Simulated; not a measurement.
# C3H9Ga: relaxing the atoms and nudged elastic band, part 3 of 3

Aim: for C3H9Ga, 3 runs in a chain (relaxing the atoms and nudged elastic band).

DFT B3LYP, Gaussian basis def2-TZVP. The steps go on from the part before.

### 4 Nudged elastic band

It takes the final geometry of step 2.

input.yaml

```yaml
crystal:
  periodic: [false, false, false]
  atoms:
    - { symbol: Ga, position_ang: [5.994e-05, 2.91e-06, 3.094e-05] }
    - { symbol: C, position_ang: [1.99224879, 0.01194469, -0.0016351] }
    - { symbol: H, position_ang: [2.37131483, -0.50375274, 0.8848519] }
    - { symbol: H, position_ang: [2.37194241, -0.53339683, -0.86975011] }
    - { symbol: H, position_ang: [2.40794336, 1.01960242, -0.01785726] }
    - { symbol: C, position_ang: [-1.00643878, 1.7192879, 0.00281154] }
    - { symbol: H, position_ang: [-0.75034394, 2.30220031, 0.89173243] }
    - { symbol: H, position_ang: [-0.72311257, 2.3239458, -0.86277498] }
    - { symbol: H, position_ang: [-2.08692165, 1.57546325, -0.01483589] }
    - { symbol: C, position_ang: [-0.98558582, -1.73131783, -0.00094118] }
    - { symbol: H, position_ang: [-1.66199089, -1.78207346, 0.85631682] }
    - { symbol: H, position_ang: [-1.6069061, -1.80756922, -0.89750857] }
    - { symbol: H, position_ang: [-0.32101957, -2.5949002, 0.03100744] }
basis:
  gaussian: { orbitals: def2-TZVP }
hamiltonian:
  xc: { name: B3LYP }
scf:
  lower_state_search: "off"
neb:
  images: 9
  climbing: true
  max_iterations: 120
  f_tol: 0.05
  final_atoms:
    - { symbol: Ga, position_ang: [0.0, 0.0, 0.0] }
    - { symbol: C, position_ang: [1.97699, 0.01284, -0.00181] }
    - { symbol: H, position_ang: [2.35766, -0.50339, 0.88403] }
    - { symbol: H, position_ang: [2.35819, -0.53378, -0.86882] }
    - { symbol: H, position_ang: [2.39566, 1.0195, -0.01841] }
    - { symbol: C, position_ang: [-3.89492, -0.79532, 0.0027] }
    - { symbol: H, position_ang: [-3.37676, -1.15297, 0.89383] }
    - { symbol: H, position_ang: [-3.37841, -1.15096, -0.89019] }
    - { symbol: H, position_ang: [-4.92255, -1.162, 0.00324] }
    - { symbol: C, position_ang: [-3.90492, 0.74465, 0.00445] }
    - { symbol: H, position_ang: [-4.42307, 1.1023, -0.88667] }
    - { symbol: H, position_ang: [-4.42142, 1.10029, 0.89734] }
    - { symbol: H, position_ang: [-2.87728, 1.11133, 0.00392] }
```

Command:

```sh
dft run input.yaml --threads 8 --pin off --max-ram 16384MiB --backend cpu --events-out ev --progress --plain --runs-dir out
```

Output:

```text
Warning: RAYON_NUM_THREADS=8 ignored (pool sized by the plan → 8); use --threads N
Engine: dft, x86_64-unknown-linux-gnu
Functional definition: B3LYP
  parameter a0 = 0.2
  parameter ax = 0.72
  parameter ac = 0.81
  exchange = (1 - a0 - ax)*slater_x + ax*b88_x + a0*exact_x
  correlation = (1 - ac)*vwn_rpa_c + ac*lyp_c
these checks for a lower state are left out or cut short: stability, starts, cluster_reference, orbital_swaps, neighbouring_geometries, increment
1339 factors; their error is unknown
mean field evaluation 1: about -55619.6185 eV, gradient 9.6e1 eV
mean field evaluation 2: about -55608.5397 eV, gradient 1.1e2 eV
mean field evaluation 4: about -55638.9873 eV, gradient 6.1e0 eV
mean field evaluation 8: about -55639.0368 eV, gradient 1.3e-1 eV
mean field evaluation 16: about -55639.1653 eV, gradient 7.6e-5 eV
mean field -55639.16525705 eV, -2044.7016096158 hartree, gradient 9.0e-6 eV, S^2 0.000000; 0 other end points of the search recorded, 0 dependent functions left out
[... 5 lines left out ...]
mean field -55638.49679538 eV, -2044.6770441024 hartree, gradient 7.6e-6 eV, S^2 0.000000; 0 other end points of the search recorded, 0 dependent functions left out
[... 2 lines left out ...]
NEB end point (image 0): max|allowed force component| = 6.383e-4 eV/Å (the criterion of neb.relax_end_points is 1.000e-2)
WARN: NEB end point (image 10): max|allowed force component| = 7.916e-1 eV/Å (the criterion of neb.relax_end_points is 1.000e-2). That is over neb.f_tol: it is no minimum, so the barrier can be far off. Relax it first
[... 2 lines left out ...]
mean field -55638.30466932 eV, -2044.6699836000 hartree, gradient 5.9e-6 eV, S^2 0.000000; 0 other end points of the search recorded, 0 dependent functions left out
[... 5 lines left out ...]
mean field -55636.12759345 eV, -2044.5899775374 hartree, gradient 4.6e-6 eV, S^2 0.000000; 0 other end points of the search recorded, 0 dependent functions left out
[... 5 lines left out ...]
mean field -55633.36745342 eV, -2044.4885442623 hartree, gradient 2.6e-6 eV, S^2 0.000000; 0 other end points of the search recorded, 0 dependent functions left out
[... 5 lines left out ...]
mean field -55632.96142186 eV, -2044.4736228778 hartree, gradient 5.6e-6 eV, S^2 0.000000; 0 other end points of the search recorded, 0 dependent functions left out
[... 5 lines left out ...]
mean field -55631.89112173 eV, -2044.4342900735 hartree, gradient 6.9e-6 eV, S^2 0.000000; 0 other end points of the search recorded, 0 dependent functions left out
[... 5 lines left out ...]
mean field -55633.20341344 eV, -2044.4825159041 hartree, gradient 9.0e-6 eV, S^2 0.000000; 0 other end points of the search recorded, 0 dependent functions left out
[... 4 lines left out ...]
mean field -55635.87475299 eV, -2044.5806858222 hartree, gradient 5.8e-6 eV, S^2 0.000000; 0 other end points of the search recorded, 0 dependent functions left out
[... 5 lines left out ...]
mean field -55637.14730881 eV, -2044.6274513857 hartree, gradient 4.2e-6 eV, S^2 0.000000; 0 other end points of the search recorded, 0 dependent functions left out
[... 5 lines left out ...]
mean field -55638.04436279 eV, -2044.6604175116 hartree, gradient 4.1e-6 eV, S^2 0.000000; 0 other end points of the search recorded, 0 dependent functions left out
[... from here on, the SCF cycles and remarks between the steps are left out, and one step in 5 is shown ...]
NEB iter   1: max|band force component| = 4.432e0 eV/Å  barrier→ = 7.2741 eV  barrier← = 6.6057 eV  Δτ_max = 0.2000 Å  (220 SCF iters)
NEB iter   2: max|band force component| = 2.728e0 eV/Å  barrier→ = 6.1267 eV  barrier← = 5.4582 eV  Δτ_max = 0.2000 Å  (234 SCF iters)
NEB iter   5: max|band force component| = 2.456e0 eV/Å  barrier→ = 4.9553 eV  barrier← = 4.2868 eV  Δτ_max = 0.0997 Å  (199 SCF iters)
NEB iter  10: max|band force component| = 1.913e0 eV/Å  barrier→ = 5.6314 eV  barrier← = 4.9630 eV  Δτ_max = 0.2000 Å  (191 SCF iters)
NEB iter  15: max|band force component| = 1.421e0 eV/Å  barrier→ = 6.8556 eV  barrier← = 6.1872 eV  Δτ_max = 0.1015 Å  (192 SCF iters)
NEB iter  20: max|band force component| = 1.203e0 eV/Å  barrier→ = 6.5937 eV  barrier← = 5.9253 eV  Δτ_max = 0.0996 Å  (197 SCF iters)
NEB iter  25: max|band force component| = 3.383e0 eV/Å  barrier→ = 3.9094 eV  barrier← = 3.2410 eV  Δτ_max = 0.1021 Å  (195 SCF iters)
NEB iter  30: max|band force component| = 1.875e0 eV/Å  barrier→ = 4.0526 eV  barrier← = 3.3841 eV  Δτ_max = 0.1001 Å  (191 SCF iters)
NEB iter  35: max|band force component| = 8.254e-1 eV/Å  barrier→ = 3.5542 eV  barrier← = 2.8857 eV  CI = image 2  Δτ_max = 0.2000 Å  (185 SCF iters)
NEB iter  40: max|band force component| = 2.143e0 eV/Å  barrier→ = 1.9583 eV  barrier← = 1.2899 eV  CI = image 2  Δτ_max = 0.2000 Å  (184 SCF iters)
NEB iter  45: max|band force component| = 5.341e0 eV/Å  barrier→ = 4.6747 eV  barrier← = 4.0063 eV  CI = image 2  Δτ_max = 0.1986 Å  (188 SCF iters)
NEB iter  50: max|band force component| = 2.618e0 eV/Å  barrier→ = 4.6331 eV  barrier← = 3.9647 eV  CI = image 2  Δτ_max = 0.1991 Å  (189 SCF iters)
NEB iter  55: max|band force component| = 3.623e-1 eV/Å  barrier→ = 4.0495 eV  barrier← = 3.3810 eV  CI = image 2  Δτ_max = 0.1147 Å  (192 SCF iters)
NEB iter  60: max|band force component| = 1.449e-1 eV/Å  barrier→ = 4.0070 eV  barrier← = 3.3385 eV  CI = image 2  Δτ_max = 0.0599 Å  (187 SCF iters)
NEB iter  65: max|band force component| = 2.107e-1 eV/Å  barrier→ = 3.9671 eV  barrier← = 3.2986 eV  CI = image 2  Δτ_max = 0.1192 Å  (184 SCF iters)
NEB iter  70: max|band force component| = 5.850e-2 eV/Å  barrier→ = 3.9528 eV  barrier← = 3.2844 eV  CI = image 2  Δτ_max = 0.0600 Å  (186 SCF iters)
NEB iter  75: max|band force component| = 5.322e-2 eV/Å  barrier→ = 3.9469 eV  barrier← = 3.2784 eV  CI = image 2  Δτ_max = 0.0599 Å  (186 SCF iters)
NEB iter  80: max|band force component| = 2.208e0 eV/Å  barrier→ = 6.5261 eV  barrier← = 5.8576 eV  CI = image 5  Δτ_max = 0.2000 Å  (190 SCF iters)
NEB iter  85: max|band force component| = 1.910e0 eV/Å  barrier→ = 5.7752 eV  barrier← = 5.1068 eV  CI = image 5  Δτ_max = 0.1994 Å  (179 SCF iters)
NEB iter  90: max|band force component| = 7.075e-1 eV/Å  barrier→ = 5.6511 eV  barrier← = 4.9827 eV  CI = image 5  Δτ_max = 0.0700 Å  (177 SCF iters)
NEB iter  95: max|band force component| = 9.897e-2 eV/Å  barrier→ = 5.6108 eV  barrier← = 4.9424 eV  CI = image 5  Δτ_max = 0.0463 Å  (181 SCF iters)
NEB iter 100: max|band force component| = 8.965e-2 eV/Å  barrier→ = 5.6008 eV  barrier← = 4.9323 eV  CI = image 5  Δτ_max = 0.0265 Å  (181 SCF iters)
NEB iter 105: max|band force component| = 6.295e-2 eV/Å  barrier→ = 5.5818 eV  barrier← = 4.9133 eV  CI = image 5  Δτ_max = 0.0530 Å  (182 SCF iters)
NEB iter 110: max|band force component| = 2.621e-1 eV/Å  barrier→ = 5.3954 eV  barrier← = 4.7269 eV  CI = image 5  Δτ_max = 0.2000 Å  (177 SCF iters)
NEB iter 115: max|band force component| = 6.377e-1 eV/Å  barrier→ = 5.0800 eV  barrier← = 4.4116 eV  CI = image 5  Δτ_max = 0.0996 Å  (177 SCF iters)
NEB iter 120: max|band force component| = 8.303e-2 eV/Å  barrier→ = 5.0331 eV  barrier← = 4.3647 eV  CI = image 5  Δτ_max = 0.0724 Å  (183 SCF iters)
[...]
this run last wrote the band of iteration 120 to <dir>; this run last wrote the band within `neb.f_tol` of iteration 76 to <dir>
Error: NEB band did not converge after 120 iterations, 1 of which met `neb.f_tol` and sent the band, or an image, back on the path (`neb.climbing`): max|band force component| = 8.30e-2 eV/Å (threshold 5.0e-2); raise `neb.max_iterations` in a new run, which can start from the last band evaluated (`neb.initial_path`, with `crystal.atoms` and `neb.final_atoms` set to its first and last images), add images, or start from endpoints closer to local minima. Where this run's directory can be resumed (`checkpoint.write`), a resume goes on for up to `neb.max_iterations` more; to start a new run from the last band, take its images' positions from the `neb_iteration` event of iteration 120 (`data.images[].positions_ang`), in the event stream of the run that computed that iteration (not this run's, if it was resumed behind it). With `checkpoint.write`, `steps/00-neb/state/checkpoint.json` in the run directory holds the last saved band, under `neb.evaluated.images[].positions_ang` (a band under a hybrid functional on support functions is neither saved nor resumed: `neb.initial_path` says where its path is): check the last entry of `neb.iterations` there, which is earlier than 120 if that iteration was not saved or its write failed. If the band's step has no `state` directory and holds `state.next`, a write was cut short, and the file is under `state.next` instead (behind a loss of power it can be under `state.prev`)
this run wrote the band of iteration 120 to <dir> as well, whether or not its events were kept: a new run's `neb.initial_path` can list its `images[].positions_ang`
a run's events are kept only if it was started with --events-out <file>, and are in that file
```

It took 58 min on 8 threads of Intel Xeon at 2.50GHz (Skylake/Cascade Lake), shared host; peak memory 0.59 GiB.

### 5 Images and barrier

The run ended unconverged after 120 band iterations. The table shows its last band, which is no minimum-energy path. Images 0 and 10 are the ends. Energies count from image 0; the path length is the program's own measure over all atoms.

```
image  path (Å)  energy (eV)  Ga1–C10 (Å)  Ga1–C6 (Å)  C6–C10 (Å)  band force (eV/Å)
    0     0.000       0.0000         1.99        1.99        3.45                  -
    1     3.334       0.6978         2.01        2.02        2.81              0.014
    2     6.667       0.5598         3.97        4.07        1.53              0.006
    3    10.001       0.5527         5.35        5.72        1.53              0.003
    4    13.335       0.5529         4.72        4.36        1.53              0.025
   5*    16.668       5.0331         3.42        2.40        1.54              0.083
    6    19.900       0.5541         4.55        4.38        1.53              0.021
    7    23.132       0.5575         4.56        4.96        1.53              0.014
    8    26.363       0.5517         5.37        4.99        1.53              0.008
    9    29.595       0.5508         5.42        5.75        1.53              0.003
   10    32.826       0.6685         3.98        3.98        1.54                  -
```

The star marks the climbing image.

image, energy (eV) and a bar:
```
        0      0.000 
        1      0.698 ####
        2      0.560 ###
        3      0.553 ###
        4      0.553 ###
        5      5.033 ##############################
        6      0.554 ###
        7      0.557 ###
        8      0.552 ###
        9      0.551 ###
       10      0.668 ####
```

The top of the band by iteration:

```
iteration  highest image above image 0 (eV)  largest band force (eV/Å)
        1                            7.2741                      4.432
       10                            5.6314                      1.913
       19                            6.7368                      1.351
       28                            3.7639                      1.647
       37                            2.8781                      1.493
       46                            4.9138                      5.459
       55                            4.0495                      0.362
       64                            3.9752                      0.194
       73                            3.9483                      0.052
       82                            6.3500                      2.468
       91                            5.6463                      0.600
      100                            5.6008                      0.090
      109                            5.4721                      0.188
      118                            5.0490                      0.185
      120                            5.0331                      0.083
```

The band as a trajectory file:

```xyz
13
image=0 dE=0.0000
Ga    0.000    0.000    0.000
C     1.992    0.012   -0.002
H     2.371   -0.504    0.885
H     2.372   -0.533   -0.870
H     2.408    1.020   -0.018
C    -1.006    1.719    0.003
H    -0.750    2.302    0.892
H    -0.723    2.324   -0.863
H    -2.087    1.575   -0.015
C    -0.986   -1.731   -0.001
H    -1.662   -1.782    0.856
H    -1.607   -1.808   -0.898
H    -0.321   -2.595    0.031
13
image=1 dE=0.6978
Ga    0.277    0.061    0.418
C     2.279    0.142    0.171
H     2.524   -0.736   -0.438
H     2.448    1.041   -0.428
H     3.002    0.158    0.991
C    -1.144    1.323   -0.252
H    -1.046    2.384   -0.105
H    -1.134    1.095   -1.329
H    -2.132    1.001    0.094
C    -1.046   -1.440    0.260
H    -1.713   -1.427    1.125
H    -1.679   -1.183   -0.598
H    -0.636   -2.420    0.093
13
image=2 dE=0.5598
Ga    1.670    0.140    1.981
C     2.659    0.089    0.179
H     2.557   -0.887   -0.309
H     2.274    0.848   -0.510
H     3.729    0.279    0.320
C    -1.644    0.696   -0.320
H    -0.998    1.238    0.375
H    -1.334    0.961   -1.333
H    -2.659    1.071   -0.176
C    -1.575   -0.813   -0.094
H    -1.871   -1.077    0.924
H    -2.238   -1.346   -0.778
H    -0.566   -1.198   -0.257
13
image=3 dE=0.5527
Ga    2.594   -0.413    2.561
C     3.146    0.097    0.648
H     4.149   -0.275    0.410
H     2.453   -0.322   -0.090
H     3.156    1.185    0.515
C    -1.893    0.661   -0.818
H    -0.930    1.131   -0.612
H    -2.010    0.615   -1.903
H    -2.672    1.321   -0.431
C    -1.981   -0.729   -0.192
H    -1.866   -0.684    0.893
H    -2.943   -1.199   -0.401
H    -1.202   -1.389   -0.579
13
image=4 dE=0.5529
Ga    1.651    0.789    2.240
C     2.877    0.510    0.614
H     2.776   -0.503    0.209
H     2.637    1.215   -0.190
H     3.930    0.658    0.882
C    -1.388    0.236   -0.840
H    -0.301    0.125   -0.821
H    -1.692    0.269   -1.889
H    -1.630    1.204   -0.398
C    -2.079   -0.903   -0.097
H    -1.784   -0.931    0.954
H    -3.165   -0.797   -0.128
H    -1.831   -1.873   -0.535
13
image=5 dE=5.0331
Ga    0.477    0.671    1.681
C     2.299    0.763    0.663
H     2.631   -0.251    0.406
H     2.244    1.330   -0.277
H     3.076    1.225    1.277
C    -0.563   -0.205   -0.300
H     0.040   -0.742   -1.051
H    -0.383    0.732   -1.131
H    -1.168    0.788   -0.804
C    -1.925   -0.920   -0.171
H    -1.692   -1.863    0.327
H    -2.599   -0.375    0.489
H    -2.436   -1.156   -1.108
13
image=6 dE=0.5541
Ga    1.310    0.725    2.370
C     2.796    0.623    0.955
H     3.149   -0.406    0.821
H     2.443    0.982   -0.019
H     3.659    1.235    1.241
C    -1.362    0.186   -1.059
H    -0.323   -0.018   -1.327
H    -1.379    1.109   -0.475
H    -1.907    0.376   -1.986
C    -1.976   -0.976   -0.283
H    -1.438   -1.162    0.650
H    -3.017   -0.775   -0.023
H    -1.954   -1.900   -0.865
13
image=7 dE=0.5575
Ga    1.579    0.495    2.740
C     2.533    0.643    0.924
H     3.531    0.192    0.964
H     1.969    0.135    0.134
H     2.654    1.691    0.626
C    -1.351    0.076   -1.246
H    -0.858   -0.461   -2.060
H    -0.671    0.864   -0.915
H    -2.238    0.559   -1.660
C    -1.715   -0.864   -0.100
H    -2.204   -0.328    0.717
H    -2.398   -1.649   -0.431
H    -0.830   -1.355    0.310
13
image=8 dE=0.5517
Ga    1.852    1.701    1.852
C     3.414    0.760    0.905
H     3.937    0.075    1.583
H     3.064    0.175    0.047
H     4.148    1.485    0.535
C    -1.748   -0.043   -1.124
H    -0.816   -0.436   -1.537
H    -1.527    0.926   -0.671
H    -2.428    0.133   -1.960
C    -2.355   -1.006   -0.106
H    -3.288   -0.614    0.304
H    -2.576   -1.975   -0.558
H    -1.677   -1.181    0.731
13
image=9 dE=0.5508
Ga    2.264    0.676    1.770
C     4.211    0.821    1.131
H     4.784   -0.075    1.394
H     4.263    0.943    0.044
H     4.715    1.682    1.586
C    -2.427   -0.216   -1.439
H    -1.565   -0.667   -1.934
H    -2.256    0.862   -1.400
H    -3.298   -0.388   -2.074
C    -2.632   -0.796   -0.042
H    -3.496   -0.346    0.452
H    -2.800   -1.875   -0.081
H    -1.762   -0.621    0.594
13
image=10 dE=0.6685
Ga    1.697   -0.118    0.032
C     3.669   -0.250    0.068
H     4.095    0.230   -0.818
H     4.068    0.285    0.934
H     4.026   -1.280    0.105
C    -2.143    0.910   -0.049
H    -1.589    1.223   -0.935
H    -1.620    1.246    0.848
H    -3.146    1.338   -0.072
C    -2.246   -0.627   -0.031
H    -2.799   -0.940    0.856
H    -2.768   -0.963   -0.928
H    -1.242   -1.054   -0.008
```

### 6 The runs side by side

The summary covers parts 1 to 3.

```
step  energy above the lowest (eV)  charge  2S+1 typed  ⟨S²⟩  dipole (D)     time
   2                         0.000       0           1  0.00        0.00     24 s
   3                         0.550       0           1  0.00        0.20  4.3 min
```

```
                      quantity                                             value
                          band                not converged after 120 iterations
highest image of the last band  5.03 eV above image 0 (no barrier of the system)
```

**Reading.** The band did not converge, so no barrier can be quoted. Its largest force still stood at 0.08 eV/Å, against a threshold of 0.05.
